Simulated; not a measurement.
# Si (omega type): how the settings move a single-point run

Question: which choices in the input matter for Si (omega type)?

Method: reference: DFT, PBE, all-electron PAW with datasets made for the crystal, scalar-relativistic.

## 1. The system as given

Symmetry: P6/mmm, No. 191, hexagonal system. The conventional cell has a = 3.486 Å, b = 3.486 Å, c = 2.108 Å, α = 90.00°, β = 90.00°, γ = 120.00°. Si (site symmetry 6/mmm) is surrounded by 14 Si at 2.11 to 2.27 Å. Around Si (site symmetry -6m2) lie 11 Si at 2.01 to 2.27 Å.

Coordinates:

```cif
data_structure
_symmetry_space_group_name_H-M 'P 1'
_symmetry_Int_Tables_number 1
_cell_length_a 3.4863
_cell_length_b 3.4863
_cell_length_c 2.1081
_cell_angle_alpha 90.000
_cell_angle_beta 90.000
_cell_angle_gamma 120.000
_cell_volume 22.19
loop_
_atom_site_label
_atom_site_type_symbol
_atom_site_fract_x
_atom_site_fract_y
_atom_site_fract_z
_atom_site_occupancy
Si1 Si 0.00000 0.00000 0.00000 1
Si2 Si 0.33333 0.66667 0.50000 1
Si3 Si 0.66667 0.33333 0.50000 1
```

## 2. The reference run

The input, input.yaml:

```yaml
crystal:
  lattice:
    - [3.4862560131, 0.0, 0.0]
    - [-1.7431280065, 3.0191862714, 0.0]
    - [0.0, 0.0, 2.108139064]
  atoms:
    - { symbol: Si, position: [0.0, 0.0, 0.0] }
    - { symbol: Si, position: [0.3333333333, 0.6666666667, 0.5] }
    - { symbol: Si, position: [0.6666666667, 0.3333333333, 0.5] }
kpoints:
  mp_grid: { grid: [9, 9, 12] }
scf:
  occupations: { method: fermi_dirac, width: 0.1 }
hamiltonian:
  xc: pbe
  pseudopotentials: { kind: all_electron, datasets: crystal }
output:
  forces: true
  stress: true
  eigenvalues: true
```

Run with:

```sh
dft run input.yaml --threads 1 --pin off --max-ram 3072MiB --backend cpu --events-out ev --progress --plain --runs-dir out
```

Excerpt of the output:

```text
[...]
Basis set: ecut = 340 eV, 295 PW (Γ), exchange–correlation on 48×48×30 points (8 copies of the dense FFT grid, shifted against one another)
[...]
k-points: 84 of 972
[...]
SCF iter   1: F=—  HF=-23664.880071 eV  |F-HF|=—  |Δ(HF+E_count)|=         —  Δρ=4.66e-2  dr2=3.12e-1  ethr=2.33e-3  ⟨swp⟩=3.7  Hψ=8890  notcnv=0
preconditioner: auto → none  [metal: Δε(μ)=0.025 eV  Ē_g=18.601 eV  σ=0.100 eV  W_gap=0.06  n_scr=6 (ndim 8)  ℏωp=27.3 eV  f_vac=0.000  D(μ)=1.00/eV (n_scr^D=6)  sad-step TF]
SCF iter   2: F=—  HF=-23664.969027 eV  |F-HF|=—  |Δ(HF+E_count)|=   8.90e-2  Δρ=2.96e-2  dr2=1.26e-1  ethr=2.33e-3  ⟨swp⟩=2.2  Hψ=2507  notcnv=0  defer=2
[...]
SCF iter   6: F=—  HF=-23664.936856 eV  |F-HF|=—  |Δ(HF+E_count)|=   1.92e-5  Δρ=5.83e-5  dr2=1.22e-6  ethr=4.36e-7  ⟨swp⟩=2.8  Hψ=2021  notcnv=0
SCF iter   7: F=-23664.936856 eV  HF=-23664.936856 eV  |F-HF|=1.36e-8  |Δ(HF+E_count)|=   3.43e-9  Δρ=7.46e-6  dr2=1.61e-8  ethr=1.02e-8  ⟨swp⟩=2.4  Hψ=1867  notcnv=0
[...]
SCF converged after 7 iterations
Free energy (F): -23664.936859 eV
[...]
E sigma→0 (E₀):  -23664.921628 eV
[...]
Fermi energy:    25.997021 eV
[...]
  P = ⅓ Tr σ = 271.6284 GPa (2716.284 kbar)
[...]
```

Wall time 6.6 s (1 thread of Intel Xeon Platinum 8488C (Sapphire Rapids), shared host); peak memory 0.4 GiB.

## 3. Changing settings: mp_grid.grid [11, 11, 15], mp_grid.shift [0.5, 0.5, 0.5], occupations.method methfessel_paxton, occupations.width 0.05

Edit input.yaml of step 2 so:

```diff
@@ -10,5 +10,5 @@
 kpoints:
-  mp_grid: { grid: [9, 9, 12] }
+  mp_grid: { grid: [11, 11, 15], shift: [0.5, 0.5, 0.5] }
 scf:
-  occupations: { method: fermi_dirac, width: 0.1 }
+  occupations: { method: methfessel_paxton, width: 0.05 }
 hamiltonian:
```

Run with:

```sh
dft run input.yaml --threads 1 --pin off --max-ram 3072MiB --backend cpu --events-out ev --progress --plain --runs-dir out
```

The program printed:

```text
Warning: crystal.symmetry: narrowed to the stabiliser of the k-point mesh — unitary ops 24 → 8; excluded 16 operations that carry a point of the 11×11×15 mesh (shift [0.5, 0.5, 0.5]) off the mesh (the run samples exactly the mesh kpoints.mp_grid names, as under crystal.symmetry.detect: false, and its converged state has the mesh's symmetry, not the crystal's; ε∞, the Born charges and the force constants of a linear response (`dielectric:` by the response, `phonons.method: dfpt`) are averaged over those of the crystal's operations that the state keeps within a tolerance, where `mesh_tensors`, `unaveraged_element` or `gamma_mean_max_change_ev_ang2` stands beside them; a row that `dielectric.field_direction` solves alone is averaged likewise, with nothing beside; a Γ-centred mesh of equal divisions is mapped onto itself by every operation and keeps the whole group, as does a half-shifted one under kpoints.further_shifts: images)
hamiltonian.pseudopotentials.datasets: crystal makes datasets for this crystal and solves the spheres of its atoms anew in each pass: cutoff 340.0 eV, the density's 1360.0 eV; for an error of 0.50 meV an atom under PBE, 1.5 meV for the cell; an energy difference from a run of another recipe may be off by several times the error for the cell, under r2SCAN by more, where some 0.1 meV an atom stays at smaller errors; Si in spheres of 1.005 Å, 4 of its electrons in bands, 8 on its site; only band paths and densities of states list, in semicore columns, the levels of the semicore shells that are solved separately: 2s of Si, 2p of Si
band count auto-derived: 15 (N_el = 12.0; filled up to band 6; 10 by the electrons, moments and atoms)
Engine: dft
Pseudopotentials: kind: all_electron
Pseudopotential: Si, paw, valence charge 12, recommended cutoff 340 eV (normal), Koelling and Harmon's equation, gaussian nucleus
Functional definition: PBE
  parameter kappa = 0.804
  parameter beta = 0.06672455060314922
  exchange = pbe_x(kappa = kappa, mu = beta*pi^2/3)
  correlation = pbe_c(beta = beta)
Crystal: 3 atoms, lattice volume = 22.190 Å³
Basis set: ecut = 340 eV, 295 PW (Γ), exchange–correlation on 48×48×30 points (8 copies of the dense FFT grid, shifted against one another)
Bands: 15, of which v1, the nominal top of the filled ones, is band 6 counted from 1 (5 counted from 0)
Symmetry: 8 space group operations
k-points: 288 of 1815
Non-local potential: Si, projectors of the file, l = 0: 1, l = 1: 1
PAW form: soft (Blöchl's): semilocal exchange-correlation on the pseudo side does not see the compensation charge
PAW one-centre angular grid: Si, 110 points (default); XC on its mesh's 1897 points in the sphere
Initial density: superposition of atomic densities (neutral atoms: chi_scale 0, normalization atom)
Initial wavefunctions: pseudopotential atomic-orbital guess
Functional: x = pbe(κ = 0.804, μ = 0.2195149727645171), c = pbe(β = 0.06672455060314922)
iter 1 solved again at ethr=2.36e-3 eV; its pass at ethr=1.00e-1 eV (dr2=2.84e-1 eV) is discarded
SCF iter   1: F=—  HF=-23664.841816 eV  |F-HF|=—  |Δ(HF+E_count)|=         —  Δρ=4.68e-2  dr2=3.16e-1  ethr=2.36e-3  ⟨swp⟩=3.7  Hψ=30520  notcnv=0
preconditioner: auto → none  [metal: Δε(μ)=0.005 eV  Ē_g=18.612 eV  σ=0.050 eV  W_gap=0.09  n_scr=6 (ndim 8)  ℏωp=27.3 eV  f_vac=0.000  D(μ)=1.13/eV (n_scr^D=8)  sad-step TF]
SCF iter   2: F=—  HF=-23664.929115 eV  |F-HF|=—  |Δ(HF+E_count)|=   8.73e-2  S|Δr|=    0.00e0  Δρ=2.97e-2  dr2=1.27e-1  ethr=2.36e-3  ⟨swp⟩=2.3  Hψ=8722  notcnv=0  defer=26
iter 3 solved again at ethr=2.08e-5 eV; its pass at ethr=1.06e-3 eV (dr2=2.50e-3 eV) is discarded
SCF iter   3: F=—  HF=-23664.898171 eV  |F-HF|=—  |Δ(HF+E_count)|=   3.09e-2  S|Δr|=    0.00e0  Δρ=4.20e-3  dr2=2.47e-3  ethr=2.08e-5  ⟨swp⟩=2.4  Hψ=19242  notcnv=0  defer=28
SCF iter   4: F=—  HF=-23664.896360 eV  |F-HF|=—  |Δ(HF+E_count)|=   1.81e-3  S|Δr|=    0.00e0  Δρ=1.37e-3  dr2=2.55e-4  ethr=2.06e-5  ⟨swp⟩=2.1  Hψ=6156  notcnv=0  defer=9
SCF iter   5: F=—  HF=-23664.896129 eV  |F-HF|=—  |Δ(HF+E_count)|=   2.31e-4  S|Δr|=    0.00e0  Δρ=3.09e-4  dr2=4.13e-5  ethr=2.12e-6  ⟨swp⟩=2.1  Hψ=9893  notcnv=0  defer=6
SCF iter   6: F=—  HF=-23664.896114 eV  |F-HF|=—  |Δ(HF+E_count)|=   1.44e-5  S|Δr|=    0.00e0  Δρ=6.56e-5  dr2=1.70e-6  ethr=3.44e-7  ⟨swp⟩=2.7  Hψ=6514  notcnv=0  defer=1
SCF iter   7: F=-23664.896114 eV  HF=-23664.896114 eV  |F-HF|=2.00e-9  |Δ(HF+E_count)|=   1.39e-7  S|Δr|=    0.00e0  Δρ=4.51e-6  dr2=2.80e-9  ethr=1.42e-8  ⟨swp⟩=2.0  Hψ=6111  notcnv=0  defer=2
SCF 1 converged in 7 iterations: F = -23664.896117 eV  dr2 = 2.80e-9
  Residual-converged pass: ⟨swp⟩=3.0  Hψ=7467  notcnv=0  max |occ|·‖R‖ = 6.2e-6 eV (tolerance 6.5e-6 eV)  dr2=3.12e-9  dr2_onsite=5.57e-9  max |Δocc| = 6.6e-9
SCF converged after 7 iterations
Stability not checked: this state was not tested for a lower state beside it, because cold or Methfessel-Paxton smearing, or corrected tetrahedra, fill the levels in a way that the test cannot read (fill_not_monotonic; see scf.lower_state_search)
Free energy (F): -23664.896117 eV
Harris-Foulkes:  -23664.896117 eV  (|F-HF|=2.00e-9)
Internal energy: -23664.896182 eV  (E = F + TS)
E sigma→0 (E₀):  -23664.896134 eV
Entropy (-TS):   0.000064 eV (0.021 meV/atom)
Past the cutoff: the bands carry plane waves up to 1.75 times it, of which those up to 1.5 times it add -0.000071 eV an atom, each by itself; the spheres take 0.000064 eV an atom off the energy for waves past 1.75 times it
By the cutoff:   a pressure is off by up to 0.009 GPa (1.2 times the spheres' own share and the shells' term, over an atom's volume, and 0.004 GPa: a bound that held against runs at twice the plane waves)
Past the cutoffs: a stress includes 0.0046 GPa for waves and charges beyond them, in addition to the slope of what the spheres take
In the spheres:  the bands' charges fall short by 4.2e-8 e at most (sound up to 1e-3), those of shells solved beside the bands by 4.5e-8 e (sound up to 5e-4)
Fermi energy:    25.957780 eV
--- Per-component energies (eV) ---
  The terms above E_closure are by the made datasets' own strengths, without shells solved beside the bands.
--- Forces (eV/Å), atoms counted from 1 ---
  atom   1  Si     0.00000000     0.00000000     0.00000000
  atom   2  Si     0.00116837    -0.00067456     0.00000000
  atom   3  Si    -0.00116837     0.00067456     0.00000000
  max |Σ_I F_I| component: 0.00e0 eV/Å
--- Stress (GPa, compression-positive) ---
      270.035383       3.601052       0.000000
        3.601052     274.193520       0.000000
        0.000000       0.000000     271.806992
  P = ⅓ Tr σ = 272.0120 GPa (2720.120 kbar)
  It holds what live shells' own plane waves past their cutoff add
--- Band table (eV; the first three rows and the last of 288) ---
  k-point 0: bands = ["4.1464", "16.6175", "16.6439", "18.7639", "18.8197", "22.2648", "22.8135", "33.2440", "36.6394", "41.8847", "42.5073", "42.6447", "43.8951"]
  k-point 1: bands = ["4.4337", "16.8726", "16.9029", "19.0143", "19.0788", "22.2910", "23.0436", "30.1473", "39.3375", "40.2947", "40.3636", "41.6367", "42.2540"]
  k-point 2: bands = ["5.0060", "17.3786", "17.4207", "19.4985", "19.5964", "22.0777", "23.4875", "27.6978", "37.0063", "37.1839", "38.7004", "39.3442", "40.7494"]
  k-point 287: bands = ["14.5533", "15.0361", "16.2021", "16.2252", "21.1639", "22.2268", "24.3326", "24.7674", "33.5289", "35.6351", "37.0052", "37.0072", "38.7322"]
```

It took 17 s on 1 thread of Intel Xeon Platinum 8488C (Sapphire Rapids), shared host; peak memory 0.55 GiB.

Changing the k-point mesh and smearing moves the energy by +8.5 meV/atom (σ→0 values), and the pressure goes from 271.6 to 272.0 GPa. More than one kind of setting changed, and this run alone doesn't tell their shares apart. Cost: 17 s against 6.6 s.

## 4. All runs together

| run | ending | energy change | pressure (GPa) | gap (eV) | force (eV/Å) | cycles | time |
| --- | --- | --- | --- | --- | --- | --- | --- |
| reference | converged | 0 | 271.6 | 0.00 | 0.00 | 7 | 6.6 s |
| 1: mp_grid.grid [11, 11, 15], mp_grid.shift [0.5, 0.5, 0.5], occupations.method methfessel_paxton, occupations.width 0.05 | converged | +8.5 meV/atom (σ→0) | 272.0 | 0.00 | 0.00 | 7 | 17 s |

Residual by cycle in the longest SCF loop of each run; runs are numbered as in the table. The quantity is the density residual dr2, in eV.

| cycle | reference | run 1 |
| --- | --- | --- |
| 1 | 0.312 | 0.316 |
| 2 | 0.126 | 0.127 |
| 3 | 0.0025 | 0.00247 |
| 4 | 2.6e-4 | 2.6e-4 |
| 5 | 5.2e-5 | 4.1e-5 |
| 6 | 1.2e-6 | 1.7e-6 |
| 7 | 1.6e-8 | 2.8e-9 |

What this shows: Changing the k-point mesh and smearing moves the energy by +8.5 meV/atom (σ→0 values), and the pressure goes from 271.6 to 272.0 GPa. More than one kind of setting changed, and this run alone doesn't tell their shares apart. Cost: 17 s against 6.6 s. The structure is not at rest: the sound run finds 272 GPa, so these are no properties of the relaxed crystal. 
